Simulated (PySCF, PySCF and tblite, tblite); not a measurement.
# C6H13N: a path driven as pyramidal inversion, and NMR exchange

How fast is pyramidal inversion in C6H13N (`CC(C)/C=C/CN`), and when do the exchanging lines merge?

Computed with tblite 0.8.0 (tight binding) and PySCF 2.14.0 (DFT, with response routines of our own); each step states its level. Atoms count from 0 throughout.

## Step 1: The starting structure

20 atoms, charge 0, multiplicity 1; geometry from: force field or distance geometry start.

Bonds of the start (Å): C0–C1 1.53, C0–H7 1.10, C0–H8 1.10, C0–H9 1.09, C1–C2 1.51, C1–C3 1.51, C1–H10 1.10, C2–H11 1.09, C2–H12 1.10, C2–H13 1.09, C3–C4 1.34, C3–H14 1.10, C4–C5 1.49, C4–H15 1.08, C5–H16 1.10, C5–H17 1.09, C5–N6 1.45, N6–H18 1.03, N6–H19 1.01.

## Step 2: GFN2-xTB relaxation, start minimum

What the job is given:

```
{"job": {"xc": "GFN2-xTB", "basis": "xTB", "kind": "relax"}, "charge": 0, "multiplicity": 1}
C     -1.880200    -0.950800     0.997600
C     -1.316600    -0.210000    -0.221500
C     -2.242800     0.899100    -0.659100
C      0.046800     0.357700     0.112000
C      1.178400    -0.001600    -0.505200
C      2.522500     0.565700    -0.200100
N      3.408100    -0.476300     0.294400
H     -2.016200    -0.269300     1.856700
H     -2.860000    -1.386000     0.759100
H     -1.233200    -1.765100     1.318200
H     -1.227400    -0.937600    -1.036100
H     -1.857500     1.415900    -1.541300
H     -3.239100     0.499000    -0.919500
H     -2.395500     1.647800     0.124300
H      0.086500     1.090600     0.928300
H      1.133900    -0.722200    -1.311500
H      2.464400     1.368600     0.552400
H      2.956000     1.001100    -1.103300
H      2.981700    -0.897700     1.128900
H      3.485000    -1.218200    -0.390200
```

Command:

```sh
OMP_NUM_THREADS=1 python ens_run.py task.json out
```

One launch serves the whole session.

What it wrote:

```text
step      E/eV     max force
  0    -608.38571    1.488
  1    -608.42567    1.020
  2    -608.43800    0.391
  3    -608.44417    0.255
  4    -608.44962    0.098
  5    -608.45093    0.087
  6    -608.45294    0.092
  7    -608.45394    0.075
  8    -608.45468    0.068
  9    -608.45519    0.066
 10    -608.45572    0.052
 11    -608.45618    0.053
 12    -608.45654    0.041
 13    -608.45678    0.028
 14    -608.45694    0.034
 15    -608.45708    0.031
 16    -608.45722    0.031
 17    -608.45735    0.028
 18    -608.45747    0.025
 19    -608.45759    0.028
 20    -608.45771    0.027
 21    -608.45784    0.026
 22    -608.45798    0.024
 23    -608.45809    0.029
 24    -608.45817    0.026
 25    -608.45823    0.019
 26    -608.45828    0.015
 27    -608.45831    0.012
 28    -608.45832    0.009
 29    -608.45834    0.008
 30    -608.45835    0.008
 31    -608.45836    0.008
 32    -608.45837    0.006
 33    -608.45837    0.007
 34    -608.45838    0.007
 35    -608.45839    0.007
 36    -608.45840    0.006
 37    -608.45840    0.006
 38    -608.45841    0.007
 39    -608.45842    0.008
 40    -608.45843    0.007
 41    -608.45844    0.006
 42    -608.45845    0.006
 43    -608.45845    0.006
 44    -608.45846    0.005
 45    -608.45846    0.005
 46    -608.45847    0.005
 47    -608.45847    0.005
 48    -608.45847    0.005
 49    -608.45848    0.005
 50    -608.45848    0.004
 51    -608.45848    0.004
 52    -608.45849    0.004
 53    -608.45849    0.004
 54    -608.45849    0.003
 55    -608.45849    0.004
 56    -608.45849    0.004
 57    -608.45850    0.003
 58    -608.45850    0.003
```

Relaxing gained 0.073 eV and moved the atoms by 0.04 Å on average (rms).

## Step 3: Relaxed scan, inversion

What the job is given:

```
{"job": {"xc": "GFN2-xTB", "basis": "xTB", "coordinate": [["t", [19, 5, 18, 6], 0.3333333333333333], ["t", [5, 18, 19, 6], 0.3333333333333333], ["t", [18, 19, 5, 6], 0.3333333333333333]], "kind": "drive"}, "charge": 0, "multiplicity": 1}
C     -1.887101    -0.940782     1.004334
C     -1.324578    -0.221992    -0.223920
C     -2.263221     0.905438    -0.658327
C      0.031333     0.336726     0.087977
C      1.149137     0.017529    -0.542115
C      2.509576     0.551555    -0.192070
N      3.423873    -0.468440     0.311765
H     -1.989379    -0.246204     1.835582
H     -2.866023    -1.360680     0.783674
H     -1.225081    -1.748205     1.310022
H     -1.234715    -0.942105    -1.044432
H     -1.865979     1.413522    -1.534253
H     -3.246141     0.508928    -0.903162
H     -2.374898     1.634457     0.141624
H      0.055438     1.063392     0.890756
H      1.132118    -0.713364    -1.342699
H      2.424483     1.326442     0.573894
H      2.975781     0.992803    -1.079436
H      3.032841    -0.895733     1.145744
H      3.537388    -1.202611    -0.380602
```

What it wrote:

```text
point  coordinate     E/eV
  0     28.400     -608.41476
  1     19.600     -608.31971
  2     10.100     -608.22509
  3      0.300     -608.17396
  4     -9.900     -608.19931
  5    -19.400     -608.28320
  6    -28.200     -608.36892
  7    -36.000     -608.40476
```

The highest point is number 3, 5.6 kcal/mol above the first.

## Step 4: Nudged elastic band, leg 1

The job, as its differences from that of step 3:

```diff
@@ -1,2 +1,2 @@
-{"job": {"xc": "GFN2-xTB", "basis": "xTB", "coordinate": [["t", [19, 5, 18, 6], 0.3333333333333333], ["t", [5, 18, 19, 6], 0.3333333333333333], ["t", [18, 19, 5, 6], 0.3333333333333333]], "kind": "drive"}, "charge": 0, "multiplicity": 1}
+{"job": {"xc": "GFN2-xTB", "basis": "xTB", "kind": "neb"}, "charge": 0, "multiplicity": 1}
 C     -1.887101    -0.940782     1.004334
```

What it wrote:

```text
image   E - E0 / eV
  0       0.0000
  1       0.0076
  2       0.0580
  3       0.2878
  4       0.1062
  5       0.0619
  6       0.0523
```

The highest point is number 3, 6.6 kcal/mol above the first.

## Step 5: Saddle search, leg 1

What the job is given:

```
{"job": {"xc": "GFN2-xTB", "basis": "xTB", "kind": "saddle"}, "charge": 0, "multiplicity": 1}
C     -1.933659    -0.926310     0.985455
C     -1.373051    -0.205012    -0.242105
C     -2.301119     0.938474    -0.656054
C     -0.004075     0.325620     0.060625
C      1.109523    -0.046651    -0.546517
C      2.481472     0.472117    -0.206057
N      3.344011    -0.581914     0.246103
H     -2.021492    -0.236577     1.822414
H     -2.918656    -1.335196     0.770247
H     -1.275884    -1.741396     1.278436
H     -1.302763    -0.919376    -1.068925
H     -1.910120     1.447599    -1.534103
H     -3.292482     0.556113    -0.889747
H     -2.392543     1.664247     0.149588
H      0.035872     1.073881     0.842492
H      1.090750    -0.811502    -1.311499
H      2.391753     1.264164     0.551079
H      2.930669     0.915172    -1.100139
H      3.246494    -0.946469     1.169435
H      4.095300    -0.906986    -0.320728
```

What it wrote:

```text
step      E/eV     max force
  0    -608.17073   0.0423
  1    -608.17240   0.2037
  2    -608.17226   0.0643
  3    -608.17299   0.0269
  4    -608.17345   0.0924
  5    -608.17326   0.0085
  6    -608.17351   0.0223
  7    -608.17372   0.0278
  8    -608.17389   0.0185
  9    -608.17391   0.0838
 10    -608.17396   0.0244
 11    -608.17402   0.0010
lowest wavenumbers (cm-1): -774.7 35.7 89.1 106.2 155.1 186.6
```

Point group C1; 1 imaginary mode, 775i cm⁻¹, carried by H19, H18, N6. Steps downhill from it reached both ends.

## Step 6: Shieldings, start: PBE0/pcSseg-1

What the job is given:

```
{"job": {"kind": "nmr", "xc": "PBE0", "basis": "pcSseg-1", "pop": false}, "charge": 0, "multiplicity": 1}
C     -1.887101    -0.940782     1.004334
C     -1.324578    -0.221992    -0.223920
C     -2.263221     0.905438    -0.658327
C      0.031333     0.336726     0.087977
C      1.149137     0.017529    -0.542115
C      2.509576     0.551555    -0.192070
N      3.423873    -0.468440     0.311765
H     -1.989379    -0.246204     1.835582
H     -2.866023    -1.360680     0.783674
H     -1.225081    -1.748205     1.310022
H     -1.234715    -0.942105    -1.044432
H     -1.865979     1.413522    -1.534253
H     -3.246141     0.508928    -0.903162
H     -2.374898     1.634457     0.141624
H      0.055438     1.063392     0.890756
H      1.132118    -0.713364    -1.342699
H      2.424483     1.326442     0.573894
H      2.975781     0.992803    -1.079436
H      3.032841    -0.895733     1.145744
H      3.537388    -1.202611    -0.380602
```

What it wrote:

```text
coarse grid: 15640 points
cycle   1  E = -290.6986012232  dE =  6.105e-01  |g| = 4.837e-01  |ddm| = 3.729e+00
cycle   2  E = -290.6938294783  dE =  4.772e-03  |g| = 5.224e-01  |ddm| = 9.098e-01
cycle   3  E = -290.7598882429  dE = -6.606e-02  |g| = 5.530e-02  |ddm| = 4.716e-01
cycle   4  E = -290.7603313363  dE = -4.431e-04  |g| = 3.151e-02  |ddm| = 6.804e-02
cycle   5  E = -290.7605561377  dE = -2.248e-04  |g| = 8.064e-03  |ddm| = 2.913e-02
cycle   6  E = -290.7605693164  dE = -1.318e-05  |g| = 3.206e-03  |ddm| = 8.588e-03
cycle   7  E = -290.7605717664  dE = -2.450e-06  |g| = 3.047e-04  |ddm| = 3.102e-03
final grid: 148080 points
cycle   8  E = -290.8011107761  dE = -4.510e-05  |g| = 9.520e-03  |ddm| = 3.256e-02
cycle   9  E = -290.8011059369  dE =  4.839e-06  |g| = 1.060e-02  |ddm| = 1.738e-02
cycle  10  E = -290.8011340176  dE = -2.808e-05  |g| = 8.778e-04  |ddm| = 9.138e-03
cycle  11  E = -290.8011341842  dE = -1.666e-07  |g| = 3.002e-04  |ddm| = 9.610e-04
cycle  12  E = -290.8011342045  dE = -2.027e-08  |g| = 9.439e-05  |ddm| = 2.765e-04
cycle  13  E = -290.8011342065  dE = -1.995e-09  |g| = 2.437e-05  |ddm| = 9.516e-05
cycle  14  E = -290.8011342066  dE = -1.368e-10  |g| = 5.000e-06  |ddm| = 2.829e-05
converged SCF energy = -290.8011342066

GIAO shielding tensors (ppm)
atom      isotropic    diamagn.    paramagn.     s11        s22        s33       span
  0 C      161.486     248.214     -86.729    145.772    153.399    185.285     39.512
  1 C      148.462     245.244     -96.781    140.177    144.172    161.038     20.861
  2 C      161.274     247.726     -86.452    145.099    153.291    185.431     40.332
  3 C       41.380     258.989    -217.609    -67.834     61.695    130.279    198.113
  4 C       47.263     257.563    -210.300    -62.072     69.045    134.818    196.890
  5 C      135.532     246.210    -110.678    113.585    139.846    153.165     39.580
  6 N      220.651     317.697     -97.046    193.732    227.134    241.088     47.356
  7 H       30.900      31.264      -0.364     27.944     29.037     35.719      7.775
  8 H       30.600      30.183       0.417     26.580     28.051     37.168     10.588
  9 H       30.619      31.293      -0.673     26.386     28.832     36.639     10.253
 10 H       29.670      33.942      -4.272     27.305     28.042     33.663      6.358
 11 H       30.618      30.581       0.037     26.361     28.704     36.788     10.428
 12 H       30.606      29.783       0.823     26.561     28.046     37.210     10.649
 13 H       30.905      30.835       0.070     27.823     29.111     35.781      7.958
 14 H       26.245      35.907      -9.662     22.605     25.756     30.375      7.770
 15 H       26.025      35.794      -9.770     22.429     25.698     29.948      7.519
 16 H       28.660      30.591      -1.931     23.971     29.391     32.618      8.646
 17 H       28.307      29.099      -0.792     23.583     28.128     33.210      9.627
 18 H       31.411      32.918      -1.508     25.378     29.701     39.152     13.774
 19 H       31.098      31.580      -0.482     25.098     28.636     39.561     14.464
```

Run time: 37 s. Hardware: 1 thread of Arm Neoverse N1, shared host; peak memory 0.85 GiB.

Key values: HOMO -6.59 eV, LUMO 0.53 eV; dipole 1.51 D.

(Continued in part 2 of 2.)
